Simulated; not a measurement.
# GaBr3 (singlet): from a generated start to a stationary point

The runs use an electronic-structure code, Gaussian basis; RKS PBE0/def2-TZVP.

## Step 1: The starting structure

4 atoms, charge 0, spin multiplicity 1.

Atoms are counted from 1 here; the program's logs count them from 0.

Bond lengths: Ga1–Br2 2.293 Å, Ga1–Br3 2.293 Å, Ga1–Br4 2.293 Å. Angles: Br2–Ga1–Br3 120.0°, Br2–Ga1–Br4 120.0°, Br3–Ga1–Br4 120.0°.

Geometry (Å):

```
Ga    0.0000    0.0000    0.0000
Br    2.2933    0.0134    0.0106
Br   -1.1582    1.9794   -0.0058
Br   -1.1351   -1.9928   -0.0048
```

The start was built by rule and, where that kept it together, relaxed with GFN2-xTB. Sticks and bond lists go by distance. No spin-orbit coupling is included. 

## Step 2: Relaxation

File in.yaml:

```yaml
crystal:
  periodic: [false, false, false]
  atoms:
    - {symbol: Ga, position_ang: [0.000000, 0.000000, 0.000000]}
    - {symbol: Br, position_ang: [2.293345, 0.013362, 0.010645]}
    - {symbol: Br, position_ang: [-1.158242, 1.979436, -0.005813]}
    - {symbol: Br, position_ang: [-1.135103, -1.992797, -0.004832]}
basis:
  gaussian: {orbitals: def2-TZVP}
hamiltonian: {xc: pbe0}
relax: {f_tol: 0.004, max_steps: 80}
```

Run with:

```sh
$ dft run in.yaml --threads 1 --pin off --events-out ev --progress --plain --max-ram 2176MiB
```

Q: Estimate wall time and peak memory on 1 thread of Intel Xeon Platinum 8488C, shared host.

About 54 s, with a peak of 0.63 GiB.
